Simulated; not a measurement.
# CsCl: a single-point run

Wanted: a converged single-point run for CsCl, and a check of what comes out. The structure is shown as the input types it. The cell is built on a prototype (wurtzite) and needn't be the phase found in nature.

Method: density functional or hybrid calculation with the settings of its input, plane waves (as first typed).

4 further runs of the same task are left out: 2 for a known fault of the program, 2 that didn't finish.

**1. The structure to begin with**

It takes space group P6_3/mmc (No. 194, hexagonal). Conventional cell: a = 5.939 Å, b = 5.939 Å, c = 6.954 Å, α = 90.00°, β = 90.00°, γ = 120.00°. Cs (site symmetry -6m2) has 5 Cl at 3.43 to 3.48 Å as nearest neighbours. Cl (site symmetry -6m2) is surrounded by 5 Cs at 3.43 to 3.48 Å.

Structure file:

```
CELL_PARAMETERS angstrom
5.93878 0.00000 0.00000
-2.96939 5.14314 0.00000
0.00000 0.00000 6.95441
ATOMIC_POSITIONS crystal
Cs 0.33333 0.66667 0.93749
Cs 0.66667 0.33333 0.43749
Cl 0.33333 0.66667 0.43751
Cl 0.66667 0.33333 0.93751
```

**2. The run**

input.yaml

```yaml
crystal:
  lattice:
    - [5.9387843758, 0.0, 0.0]
    - [-2.9693921879, 5.143138137, 0.0]
    - [0.0, 0.0, 6.954406673]
  atoms:
    - { symbol: Cs, position: [0.3333333333, 0.6666666667, -0.0625055315] }
    - { symbol: Cs, position: [0.6666666667, 0.3333333333, 0.4374944685] }
    - { symbol: Cl, position: [0.3333333333, 0.6666666667, 0.4375055315] }
    - { symbol: Cl, position: [0.6666666667, 0.3333333333, 0.9375055315] }
kpoints:
  mp_grid: { grid: [6, 6, 4] }
hamiltonian:
  xc: r2scan
scf:
  occupations: { method: fixed }
  n_extra_bands: 5
  max_iter: 68
output:
  forces: true
  stress: true
  eigenvalues: true
basis:
  ecutrho_ratio: 1
```

Launch:

```sh
dft run input.yaml --threads 4 --pin off --max-ram 3686MiB --backend cpu --events-out ev --progress --plain --runs-dir out
```

**Question.** How will this run end, and is anything wrong with its input?

This run ends as converged, with warnings (cutoff below recommended, structure snapped to symmetry). Its log warns: «the atoms were moved onto the symmetric positions of the space group found under crystal.symmetry.tolerance 1.0e-5 (fractional; no operation is sought that the atoms ...»

The suspect setting: basis.ecutrho_ratio is 1. The density cutoff must be at least four times the energy cutoff of the waves.

Run again and compare: delete basis.ecutrho_ratio (the default then holds).

Run times: of two timed runs behind this (inputs of 4 atoms), the shorter took 4.9 s of wall time and the longer 6.6 s, on 4 threads (processor not recorded). For example: r2SCAN single point, 6.6 s. The program was a development build.
